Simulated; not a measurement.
# HfSbAu3: a trial structure relaxed, part 3 of 3

Aim: relax HfSbAu3 from this start, tetragonal perovskite type (P4mm, No. 99), and see where it ends.

DFT PBE, scalar-relativistic, plane waves, PAW. The steps go on from the part before.

## (4) Relaxing cell and atoms (candidate A)

The input, input.yaml:

```yaml
crystal:
  lattice:
    - [4.1647085271, 0.0, 0.0]
    - [0.0, 4.1647085271, 0.0]
    - [0.0, 0.0, 6.7225243837]
  atoms:
    - { symbol: Hf, position: [0.0, 0.0, 0.9344540801] }
    - { symbol: Sb, position: [0.5, 0.5, 0.3307071109] }
    - { symbol: Au, position: [0.5, 0.5, 0.9339171273] }
    - { symbol: Au, position: [0.0, 0.5, 0.6304608409] }
    - { symbol: Au, position: [0.5, 0.0, 0.6304608409] }
basis:
  ecutwfc: 420
kpoints:
  mp_grid: { grid: [10, 10, 6] }
hamiltonian:
  xc: pbe
scf:
  occupations: { method: gaussian, width: 0.1 }
output:
  forces: true
  stress: true
  eigenvalues: true
relax:
  adjacent_minimum: "off"
  f_tol: 0.01
  max_steps: 80
  cell: { stress_tol: 0.05 }
```

Command:

```bash
dft run input.yaml --threads 1 --pin off --max-ram 2560MiB --backend cpu --events-out ev --progress --plain --runs-dir out
```

What it wrote:

```text
Warning: RAYON_NUM_THREADS=1 ignored (pool sized by the plan → 1); use --threads N
Engine: dft, aarch64-unknown-linux-gnu
Pseudopotentials: kind: paw
Pseudopotential: Hf, paw, valence charge 26, recommended cutoff 420 eV (normal), Hf.paw
Pseudopotential: Sb, paw, valence charge 15, recommended cutoff 420 eV (normal), Sb.paw
Pseudopotential: Au, paw, valence charge 19, recommended cutoff 420 eV (normal), Au.paw
Functional definition: PBE
  parameter kappa = 0.804
  parameter beta = 0.06672455060314922
  exchange = pbe_x(kappa = kappa, mu = beta*pi^2/3)
  correlation = pbe_c(beta = beta)
Crystal: 5 atoms, lattice volume = 116.601 Å³
Basis set: ecut = 420 eV, 2263 PW (Γ), exchange–correlation on 60×60×90 points (8 copies of the dense FFT grid, shifted against one another)
Bands: 59, of which v1, the nominal top of the filled ones, is band 49 counted from 1 (48 counted from 0)
Symmetry: 8 space group operations
Space group: P4mm (ITA 99), of the structure as read, at distance tolerance 4.9e-5 Å
k-points: 84 of 600 (time reversal used)
Non-local potential: Hf, projectors of the file, l = 0: 3, l = 1: 2, l = 2: 2, l = 3: 3
Non-local potential: Sb, projectors of the file, l = 0: 2, l = 1: 2, l = 2: 2, l = 3: 2
Non-local potential: Au, projectors of the file, l = 0: 3, l = 1: 2, l = 2: 2, l = 3: 1
PAW form: soft (Blöchl's): semilocal exchange-correlation on the pseudo side does not see the compensation charge
PAW one-centre angular grid: Hf, 590 points (default); XC on 64 Gauss nodes
PAW one-centre angular grid: Sb, 590 points (default); XC on 64 Gauss nodes
PAW one-centre angular grid: Au, 590 points (default); XC on 64 Gauss nodes
Initial density: superposition of atomic densities (neutral atoms: chi_scale 0, normalization atom), corrected by the library's trained network
Initial wavefunctions: pseudopotential atomic-orbital guess
Functional: x = pbe(κ = 0.804, μ = 0.2195149727645171), c = pbe(β = 0.06672455060314922)
SCF iter   1: F=—  HF=-61653.778719 eV  |F-HF|=—  |Δ(HF+E_count)|=         —  Δρ=4.23e-3  dr2=3.40e-2  ethr=1.77e-3  ⟨swp⟩=6.1  Hψ=16535  notcnv=0  defer=3
preconditioner: auto → LDOS  [metal: Δε(μ)=0.022 eV  Ē_g=9.871 eV  σ=0.100 eV  W_gap=0.12  n_scr=36 (ndim 8)  ℏωp=25.7 eV  f_vac=0.049  D(μ)=2.75/eV (n_scr^D=16)  β→1.0]
SCF iter   2: F=—  HF=-61653.777215 eV  |F-HF|=—  |Δ(HF+E_count)|=   1.50e-3  Δρ=2.40e-3  dr2=1.01e-2  ethr=3.47e-5  ⟨swp⟩=2.0  Hψ=9325  notcnv=0  defer=278
SCF iter   3: F=—  HF=-61653.775352 eV  |F-HF|=—  |Δ(HF+E_count)|=   1.86e-3  Δρ=1.04e-3  dr2=2.53e-3  ethr=1.03e-5  ⟨swp⟩=2.1  Hψ=8241  notcnv=0  defer=278
SCF iter   4: F=—  HF=-61653.774860 eV  |F-HF|=—  |Δ(HF+E_count)|=   4.92e-4  Δρ=3.09e-4  dr2=2.55e-4  ethr=2.58e-6  ⟨swp⟩=2.0  Hψ=7429  notcnv=0  defer=278
SCF iter   5: F=—  HF=-61653.774827 eV  |F-HF|=—  |Δ(HF+E_count)|=   3.27e-5  Δρ=7.81e-5  dr2=1.25e-5  ethr=2.60e-7  ⟨swp⟩=2.0  Hψ=7574  notcnv=0  defer=278
SCF iter   6: F=—  HF=-61653.774807 eV  |F-HF|=—  |Δ(HF+E_count)|=   2.08e-5  Δρ=2.44e-5  dr2=7.59e-7  ethr=1.27e-8  ⟨swp⟩=2.0  Hψ=8538  notcnv=0  defer=278
SCF iter   7: F=-61653.774806 eV  HF=-61653.774807 eV  |F-HF|=5.49e-8  |Δ(HF+E_count)|=   2.83e-8  Δρ=8.24e-6  dr2=7.34e-8  ethr=1.02e-10  ⟨swp⟩=9.7  Hψ=23259  notcnv=0
SCF 1 converged in 7 iterations: F = -61653.774806 eV  dr2 = 7.34e-8
relax step   1: F+E_penalty+E_count = -61653.77480646 eV  Δ(F+E_penalty+E_count) = +0.000e0 eV  max|allowed force component| = 1.507e-1 eV/Å  Δτ_max = 0.0000 Å  P = -0.058 GPa  Ω = 116.601 Å³  (7 SCF iters, dr2 threshold 1.00e-7 eV, accepted)
Crystal: 5 atoms, lattice volume = 116.797 Å³
Basis set: ecut = 420 eV, 2235 PW (Γ), exchange–correlation on 60×60×90 points (8 copies of the dense FFT grid, shifted against one another)
Initial density: handed on by an earlier stage of this run
Initial wavefunctions: those handed on with the density
iter 1 solved again at ethr=1.72e-5 eV; its pass at ethr=3.10e-3 eV (dr2=1.68e-2 eV) is discarded
SCF iter   1: F=—  HF=-61653.789756 eV  |F-HF|=—  |Δ(HF+E_count)|=         —  Δρ=3.38e-3  dr2=1.68e-2  ethr=1.72e-5  ⟨swp⟩=1.0  Hψ=24864  notcnv=0
preconditioner: auto → LDOS  [metal: Δε(μ)=0.047 eV  Ē_g=9.867 eV  σ=0.100 eV  W_gap=0.26  n_scr=36 (ndim 8)  ℏωp=25.7 eV  f_vac=0.059  D(μ)=2.61/eV (n_scr^D=16)  β→1.0]
SCF iter   2: F=—  HF=-61653.789260 eV  |F-HF|=—  |Δ(HF+E_count)|=   4.96e-4  Δρ=2.27e-3  dr2=1.18e-2  ethr=1.71e-5  ⟨swp⟩=2.0  Hψ=8745  notcnv=0
SCF iter   3: F=—  HF=-61653.785827 eV  |F-HF|=—  |Δ(HF+E_count)|=   3.43e-3  Δρ=3.92e-4  dr2=3.15e-4  ethr=1.20e-5  ⟨swp⟩=2.0  Hψ=8741  notcnv=0
SCF iter   4: F=—  HF=-61653.785816 eV  |F-HF|=—  |Δ(HF+E_count)|=   1.05e-5  Δρ=1.32e-4  dr2=2.51e-5  ethr=3.21e-7  ⟨swp⟩=2.0  Hψ=6883  notcnv=0
SCF iter   5: F=—  HF=-61653.785810 eV  |F-HF|=—  |Δ(HF+E_count)|=   6.44e-6  Δρ=3.35e-5  dr2=9.28e-7  ethr=2.56e-8  ⟨swp⟩=2.0  Hψ=8508  notcnv=0
SCF iter   6: F=-61653.785810 eV  HF=-61653.785810 eV  |F-HF|=4.01e-7  |Δ(HF+E_count)|=   2.17e-7  Δρ=1.60e-5  dr2=4.19e-7  ethr=5.10e-10  ⟨swp⟩=6.8  Hψ=21869  notcnv=0
SCF 2 converged in 6 iterations: F = -61653.785810 eV  dr2 = 4.19e-7
relax step   2: F+E_penalty+E_count = -61653.78580952 eV  Δ(F+E_penalty+E_count) = -1.100e-2 eV  max|allowed force component| = 1.153e-1 eV/Å  Δτ_max = 0.0322 Å  P = +0.105 GPa  Ω = 116.797 Å³  energy of the carried Pulay correction = -5.521e-5 eV  (6 SCF iters, dr2 threshold 5.00e-7 eV, accepted)
Crystal: 5 atoms, lattice volume = 116.986 Å³
Basis set: ecut = 420 eV, 2243 PW (Γ), exchange–correlation on 60×60×90 points (8 copies of the dense FFT grid, shifted against one another)
iter 1 solved again at ethr=2.30e-6 eV; its pass at ethr=3.10e-3 eV (dr2=2.26e-3 eV) is discarded
SCF iter   1: F=—  HF=-61653.786968 eV  |F-HF|=—  |Δ(HF+E_count)|=         —  Δρ=1.09e-3  dr2=2.21e-3  ethr=2.30e-6  ⟨swp⟩=2.0  Hψ=18846  notcnv=0
preconditioner: auto → LDOS  [metal: Δε(μ)=0.041 eV  Ē_g=9.856 eV  σ=0.100 eV  W_gap=0.23  n_scr=36 (ndim 8)  ℏωp=25.7 eV  f_vac=0.059  D(μ)=2.58/eV (n_scr^D=16)  β→1.0]
SCF iter   2: F=—  HF=-61653.786874 eV  |F-HF|=—  |Δ(HF+E_count)|=   9.32e-5  Δρ=8.37e-4  dr2=1.57e-3  ethr=2.25e-6  ⟨swp⟩=2.0  Hψ=8749  notcnv=0
SCF iter   3: F=—  HF=-61653.786428 eV  |F-HF|=—  |Δ(HF+E_count)|=   4.47e-4  Δρ=1.07e-4  dr2=2.18e-5  ethr=1.60e-6  ⟨swp⟩=2.0  Hψ=8491  notcnv=0
SCF iter   4: F=—  HF=-61653.786428 eV  |F-HF|=—  |Δ(HF+E_count)|=   6.62e-7  Δρ=4.26e-5  dr2=2.37e-6  ethr=2.23e-8  ⟨swp⟩=2.0  Hψ=8763  notcnv=0
SCF iter   5: F=-61653.786428 eV  HF=-61653.786428 eV  |F-HF|=1.56e-7  |Δ(HF+E_count)|=   5.89e-7  Δρ=1.31e-5  dr2=2.75e-7  ethr=5.10e-10  ⟨swp⟩=6.5  Hψ=24197  notcnv=0
SCF 3 converged in 5 iterations: F = -61653.786428 eV  dr2 = 2.75e-7
relax step   3: F+E_penalty+E_count = -61653.78642769 eV  Δ(F+E_penalty+E_count) = -6.182e-4 eV  max|allowed force component| = 3.609e-2 eV/Å  Δτ_max = 0.0094 Å  P = -0.207 GPa  Ω = 116.986 Å³  energy of the carried Pulay correction = -1.081e-4 eV  (5 SCF iters, dr2 threshold 5.00e-7 eV, accepted)
Crystal: 5 atoms, lattice volume = 116.721 Å³
iter 1 solved again at ethr=1.13e-6 eV; its pass at ethr=3.10e-3 eV (dr2=1.10e-3 eV) is discarded
SCF iter   1: F=—  HF=-61653.786865 eV  |F-HF|=—  |Δ(HF+E_count)|=         —  Δρ=6.23e-4  dr2=1.17e-3  ethr=1.13e-6  ⟨swp⟩=2.6  Hψ=18380  notcnv=0
preconditioner: auto → LDOS  [metal: Δε(μ)=0.031 eV  Ē_g=9.864 eV  σ=0.100 eV  W_gap=0.17  n_scr=36 (ndim 8)  ℏωp=25.7 eV  f_vac=0.059  D(μ)=2.60/eV (n_scr^D=16)  β→1.0]
SCF iter   2: F=—  HF=-61653.786756 eV  |F-HF|=—  |Δ(HF+E_count)|=   1.09e-4  Δρ=4.70e-4  dr2=3.33e-4  ethr=1.13e-6  ⟨swp⟩=2.0  Hψ=7986  notcnv=0
SCF iter   3: F=—  HF=-61653.786673 eV  |F-HF|=—  |Δ(HF+E_count)|=   8.30e-5  Δρ=1.16e-4  dr2=2.83e-5  ethr=3.40e-7  ⟨swp⟩=2.0  Hψ=7990  notcnv=0
SCF iter   4: F=—  HF=-61653.786686 eV  |F-HF|=—  |Δ(HF+E_count)|=   1.26e-5  Δρ=2.83e-5  dr2=1.19e-6  ethr=2.89e-8  ⟨swp⟩=2.0  Hψ=6832  notcnv=0
SCF iter   5: F=—  HF=-61653.786685 eV  |F-HF|=—  |Δ(HF+E_count)|=   1.74e-7  Δρ=9.93e-6  dr2=1.77e-7  ethr=1.24e-10  ⟨swp⟩=7.0  Hψ=25161  notcnv=0
SCF iter   6: F=-61653.786685 eV  HF=-61653.786685 eV  |F-HF|=6.11e-10  |Δ(HF+E_count)|=   1.66e-8  Δρ=2.33e-6  dr2=4.71e-9  ethr=1.24e-10  ⟨swp⟩=4.4  Hψ=17138  notcnv=0
SCF 4 converged in 6 iterations: F = -61653.786685 eV  dr2 = 4.71e-9
relax step   4: F+E_penalty+E_count = -61653.78668534 eV  Δ(F+E_penalty+E_count) = -2.577e-4 eV  max|allowed force component| = 5.024e-3 eV/Å  Δτ_max = 0.0024 Å  P = +0.064 GPa  Ω = 116.721 Å³  energy of the carried Pulay correction = -3.386e-5 eV  (6 SCF iters, dr2 threshold 1.22e-7 eV, accepted)
Crystal: 5 atoms, lattice volume = 116.820 Å³
iter 1 solved again at ethr=2.11e-7 eV; its pass at ethr=3.10e-3 eV (dr2=2.07e-4 eV) is discarded
SCF iter   1: F=—  HF=-61653.786701 eV  |F-HF|=—  |Δ(HF+E_count)|=         —  Δρ=2.34e-4  dr2=2.13e-4  ethr=2.11e-7  ⟨swp⟩=1.2  Hψ=16014  notcnv=0
preconditioner: auto → LDOS  [metal: Δε(μ)=0.041 eV  Ē_g=9.863 eV  σ=0.100 eV  W_gap=0.23  n_scr=36 (ndim 8)  ℏωp=25.7 eV  f_vac=0.059  D(μ)=2.58/eV (n_scr^D=16)  β→1.0]
SCF iter   2: F=—  HF=-61653.786687 eV  |F-HF|=—  |Δ(HF+E_count)|=   1.38e-5  Δρ=1.67e-4  dr2=5.30e-5  ethr=2.11e-7  ⟨swp⟩=2.0  Hψ=7986  notcnv=0
SCF iter   3: F=—  HF=-61653.786703 eV  |F-HF|=—  |Δ(HF+E_count)|=   1.57e-5  Δρ=4.53e-5  dr2=4.78e-6  ethr=5.41e-8  ⟨swp⟩=2.0  Hψ=7988  notcnv=0
SCF iter   4: F=—  HF=-61653.786680 eV  |F-HF|=—  |Δ(HF+E_count)|=   2.30e-5  Δρ=1.19e-5  dr2=2.07e-7  ethr=4.88e-9  ⟨swp⟩=2.0  Hψ=7531  notcnv=0
SCF iter   5: F=—  HF=-61653.786680 eV  |F-HF|=—  |Δ(HF+E_count)|=   3.00e-8  Δρ=4.07e-6  dr2=2.19e-8  ethr=2.11e-10  ⟨swp⟩=2.0  Hψ=8959  notcnv=0
SCF iter   6: F=-61653.786680 eV  HF=-61653.786680 eV  |F-HF|=1.12e-9  |Δ(HF+E_count)|=   1.39e-9  Δρ=1.05e-6  dr2=1.67e-9  ethr=1.16e-11  ⟨swp⟩=4.6  Hψ=18228  notcnv=0
SCF 5 converged in 6 iterations: F = -61653.786680 eV  dr2 = 1.67e-9
relax step   5: F+E_penalty+E_count = -61653.78667990 eV  Δ(F+E_penalty+E_count) = +5.443e-6 eV  max|allowed force component| = 2.854e-3 eV/Å  Δτ_max = 0.0008 Å  P = -0.001 GPa  Ω = 116.820 Å³  energy of the carried Pulay correction = -6.160e-5 eV  (6 SCF iters, dr2 threshold 1.14e-8 eV, accepted)
Initial wavefunctions: pseudopotential atomic-orbital guess (no wavefunctions were taken with the density)
iter 1 solved again at ethr=4.69e-8 eV; its pass at ethr=3.10e-3 eV (dr2=4.59e-5 eV) is discarded
SCF iter   1: F=—  HF=-61653.786386 eV  |F-HF|=—  |Δ(HF+E_count)|=         —  Δρ=1.65e-4  dr2=8.46e-7  ethr=4.69e-8  ⟨swp⟩=4.0  Hψ=30699  notcnv=0
preconditioner: auto → LDOS  [metal: Δε(μ)=0.038 eV  Ē_g=9.862 eV  σ=0.100 eV  W_gap=0.21  n_scr=36 (ndim 8)  ℏωp=25.7 eV  f_vac=0.059  D(μ)=2.58/eV (n_scr^D=16)  β→1.0]
SCF iter   2: F=—  HF=-61653.786692 eV  |F-HF|=—  |Δ(HF+E_count)|=   3.05e-4  Δρ=5.99e-6  dr2=2.87e-8  ethr=8.63e-10  ⟨swp⟩=2.0  Hψ=7321  notcnv=0
SCF iter   3: F=—  HF=-61653.786692 eV  |F-HF|=—  |Δ(HF+E_count)|=   5.18e-9  Δρ=2.41e-6  dr2=6.79e-9  ethr=2.93e-11  ⟨swp⟩=2.0  Hψ=8928  notcnv=0
SCF iter   4: F=—  HF=-61653.786692 eV  |F-HF|=—  |Δ(HF+E_count)|=   3.06e-9  Δρ=7.84e-7  dr2=8.19e-10  ethr=6.93e-12  ⟨swp⟩=2.0  Hψ=8829  notcnv=0
SCF iter   5: F=—  HF=-61653.786692 eV  |F-HF|=—  |Δ(HF+E_count)|=  3.20e-10  Δρ=2.63e-7  dr2=1.27e-10  ethr=1.00e-12  ⟨swp⟩=2.0  Hψ=8733  notcnv=0
SCF iter   6: F=-61653.786692 eV  HF=-61653.786692 eV  |F-HF|=1.46e-11  |Δ(HF+E_count)|=  3.64e-11  Δρ=1.56e-7  dr2=2.99e-11  ethr=1.00e-12  ⟨swp⟩=5.3  Hψ=18084  notcnv=0
SCF 6 converged in 6 iterations: F = -61653.786692 eV  dr2 = 2.99e-11
relax step   6: F+E_penalty+E_count = -61653.78669164 eV  Δ(F+E_penalty+E_count) = -1.174e-5 eV  max|allowed force component| = 2.784e-3 eV/Å  Δτ_max = 0.0000 Å  P = -0.000 GPa  Ω = 116.820 Å³  stress off target by 2.06e-3 GPa  SCF on the basis re-selected at this cell (its energy is not comparable with the rows above)  (6 SCF iters)
basis re-selected at this cell: Δ(F+E_penalty+E_count) = -1.174e-5 eV, ΔP = +0.001 GPa vs the last step (what re-selecting the basis moved, of the pressure what is left beyond the Pulay correction that the steps carried, after the strain that the cell walked since its last selection, with what the two solves' SCF thresholds leave and, on support functions, any second-order correction that the steps lacked; it is no measure of the basis error at this ecutwfc). This SCF's stress stands 2.06e-3 GPa from its target on what of the cell is left free (relax.cell.stress_tol is 5.00e-2 GPa) and its largest allowed force component is 2.78e-3 eV/Å (relax.f_tol is 1.00e-2 eV/Å): within both
SCF converged after 6 iterations
Free energy (F): -61653.786692 eV
Harris-Foulkes:  -61653.786692 eV  (|F-HF|=1.46e-11)
Internal energy: -61653.773780 eV  (E = F + TS)
E sigma→0 (E₀):  -61653.780236 eV
Entropy (-TS):   -0.012912 eV (-2.582 meV/atom)
Fermi energy:    15.378246 eV
--- Per-component energies (eV) ---
  E_band       = -1162.976874
  E_kinetic    = 2437.096557
  E_local      = -15954.559176  (includes V_loc(G=0)·N_el)
  E_nonlocal   = -666.432686
  E_hartree    = 7177.956769
  E_xc         = -1121.595939
  E_vxc        = -1186.943183  (∫ρ·V_xc dr)
  E_paw        = -40618.063040  (= ΣΔE_a)
  E_vpaw       = -148.056373  (= ΣTr[D̂ρ^β])
  E_aug_tail   = 0.004218  (compensation charges beyond the density's cutoff)
  E_ewald      = -12908.180483
  E_smearing   = -0.012912  (= −TS)
  E_closure    = 0.000000  (closes the sum)
  Σ components = -61653.786692   (vs F -61653.786692, Δ=0.00e0)
--- Forces (eV/Å), atoms counted from 1 ---
  atom   1  Hf     0.00000000    -0.00000000    -0.00097838
  atom   2  Sb     0.00000000    -0.00000000     0.00008579
  atom   3  Au     0.00000000     0.00000000     0.00278352
  atom   4  Au    -0.00000000    -0.00000000    -0.00094637
  atom   5  Au     0.00000000    -0.00000000    -0.00094637
  max |Σ_I F_I| component: 1.81e-6 eV/Å
--- Stress (GPa, compression-positive) ---
        0.001022       0.000000      -0.000000
        0.000000       0.001022       0.000000
       -0.000000       0.000000      -0.002057
  P = ⅓ Tr σ = -0.0000 GPa (-0.000 kbar)
--- Band table (eV; the first three rows and the last of 84) ---
  k-point 0: bands = ["-90.9595", "-90.6368", "-90.6318", "-48.2746", "-42.3974", "-42.3644", "-42.3644", "-42.1117", "-42.1022", "-42.0878", "-42.0878", "-41.9979", "-41.9979", "-17.0109", "-16.7641", "-16.7641", "-13.7430", "-13.7171", "-13.7171", "-13.6747", "-13.6660", "1.7021", "1.7184", "1.7184", "1.7538", "1.7698", "1.8279", "1.8279", "4.5451", "8.0651", "8.6001", "9.0169", "9.1310", "9.1310", "9.1799", "9.1853", "10.2853", "10.3878", "10.9572", "10.9572", "11.5629", "11.5629", "11.7909", "11.8895", "12.0698", "12.9690", "14.8472", "14.8472", "16.1907", "16.2105", "16.5540", "16.5540", "18.2627", "18.7989", "18.8015", "20.2874", "20.2874", "20.3934", "21.0150"]
  k-point 1: bands = ["-90.9595", "-90.6368", "-90.6318", "-48.2746", "-42.3974", "-42.3644", "-42.3644", "-42.1117", "-42.1022", "-42.0878", "-42.0878", "-41.9979", "-41.9979", "-17.0109", "-16.7641", "-16.7641", "-13.7429", "-13.7171", "-13.7171", "-13.6747", "-13.6660", "1.7020", "1.7184", "1.7184", "1.7538", "1.7698", "1.8279", "1.8279", "4.6237", "7.7239", "8.5795", "9.0173", "9.0924", "9.1610", "9.1610", "9.1869", "10.2847", "10.7213", "10.9363", "10.9363", "11.4802", "11.4802", "11.7810", "12.0679", "12.2272", "12.9690", "14.9957", "14.9957", "16.1295", "16.2028", "16.6490", "16.6490", "18.2012", "18.2613", "18.6448", "19.7522", "19.7522", "20.6334", "21.4286"]
  k-point 2: bands = ["-90.9595", "-90.6368", "-90.6318", "-48.2746", "-42.3974", "-42.3644", "-42.3644", "-42.1117", "-42.1022", "-42.0878", "-42.0878", "-41.9979", "-41.9979", "-17.0110", "-16.7641", "-16.7641", "-13.7427", "-13.7171", "-13.7171", "-13.6747", "-13.6660", "1.7020", "1.7184", "1.7184", "1.7538", "1.7698", "1.8279", "1.8279", "4.8151", "7.1109", "8.5762", "9.0181", "9.0425", "9.2010", "9.2268", "9.2268", "10.2834", "10.8719", "10.8719", "10.9665", "11.3477", "11.3477", "11.7608", "12.0644", "12.9690", "13.3056", "15.2546", "15.2546", "15.9152", "16.1871", "16.9916", "17.0214", "17.0214", "18.2587", "18.4169", "18.7574", "18.7574", "20.7236", "21.6815"]
  k-point 83: bands = ["-90.9594", "-90.6343", "-90.6343", "-48.2741", "-42.3988", "-42.3663", "-42.3663", "-42.1131", "-42.1054", "-42.1054", "-42.0575", "-42.0266", "-41.9753", "-17.0073", "-16.7804", "-16.7804", "-13.7394", "-13.7184", "-13.7184", "-13.6685", "-13.6663", "1.7041", "1.7163", "1.7163", "1.7559", "1.7686", "1.8277", "1.8277", "5.8298", "8.5311", "8.5311", "8.9270", "9.5158", "9.6954", "10.1189", "10.1189", "10.4304", "10.6579", "10.9115", "10.9115", "11.1293", "11.3877", "11.3877", "11.4289", "12.0175", "12.9941", "12.9941", "13.9497", "14.4687", "14.4687", "16.3685", "16.5693", "16.5693", "17.5668", "17.5904", "18.6176", "18.9611", "20.6484", "20.6484"]
--- Relaxed structure (5 steps of the walk, 5 accepted, 1 SCFs on fresh bases) ---
  F+E_penalty+E_count = -61653.78669164 eV   max|allowed force component| = 2.784e-3 eV/Å   (the final SCF, on the basis selected at the relaxed cell)
  cell:  # Å, volume = 116.8200 Å³
    - [4.203708005291809, -3.2836325842051846e-34, 9.850897752615553e-34]
    - [-3.2836325842051846e-34, 4.203708005291809, 0.0]
    - [1.5900968798266993e-33, 0.0, 6.61076863675762]
  atoms:
    - { symbol: Hf, position: [-2.682154970692321e-34, -4.118046071574423e-84, 0.934160764662591] }
    - { symbol: Sb, position: [0.5, 0.5, 0.3341168768663656] }
    - { symbol: Au, position: [0.5, 0.5, 0.9305280880807515] }
    - { symbol: Au, position: [-4.994357531633981e-34, 0.5, 0.630597135245146] }
    - { symbol: Au, position: [0.5, 5.345529420184391e-51, 0.630597135245146] }
```

Run time: 5.9 min. Hardware: 1 thread of Arm Neoverse V2, shared host; peak memory 0.64 GiB.

Relaxation path:

| step | energy from step 1 (eV/cell) | largest force component (eV/Å) | pressure (GPa) | volume (Å³) |
| --- | --- | --- | --- | --- |
| 1 | 0.0000 | 0.1507 | -0.06 | 116.60 |
| 2 | -0.0110 | 0.1153 | 0.11 | 116.80 |
| 3 | -0.0116 | 0.0361 | -0.21 | 116.99 |
| 4 | -0.0119 | 0.0050 | 0.06 | 116.72 |
| 5 | -0.0119 | 0.0029 | 0.00 | 116.82 |
| 6 | -0.0119 | 0.0028 | 0.00 | 116.82 |

Step 1 is the start. Step 6 repeats the geometry before it on a plane-wave basis chosen anew for that cell, so its energy need not be comparable with the rows above.

|  | before | after | change |
| --- | --- | --- | --- |
| a (Å) | 4.165 | 4.204 | +0.9 % |
| b (Å) | 4.165 | 4.204 | +0.9 % |
| c (Å) | 6.723 | 6.611 | -1.7 % |
| volume (Å³/atom) | 23.32 | 23.36 | +0.2 % |
| shortest distance (Å) | 2.667 | 2.668 | 0.0 % |
| space group (0.01 Å) | P4mm | P4mm | same |

The run keeps the 8 symmetry operations of the start, so it could not have lowered the symmetry.

## (5) Results

What follows sums up all 3 parts.

Formation energies count from the elements, computed with the same settings in runs not shown here.

Rows marked E are candidates relaxed earlier by the same steps.

```
candidate                                      start  space group at the end  atoms  volume (Å³/atom)  energy above the lowest (meV/atom)  gap on the mesh (eV)  formation energy (eV/atom)
        A  tetragonal perovskite type (P4mm, No. 99)                    P4mm      5             23.36                                 0.0                  0.00                      +0.010
       E1     cubic perovskite type (Pm-3m, No. 221)                   Pm-3m      5             27.94                               655.5                  0.00                      +0.665
```

What this shows: A (P4mm) is lowest, 656 meV/atom under E1. The ranking holds among these candidates alone. Its formation energy is near zero. The runs treat Au, Hf, Sb without spin-orbit coupling.
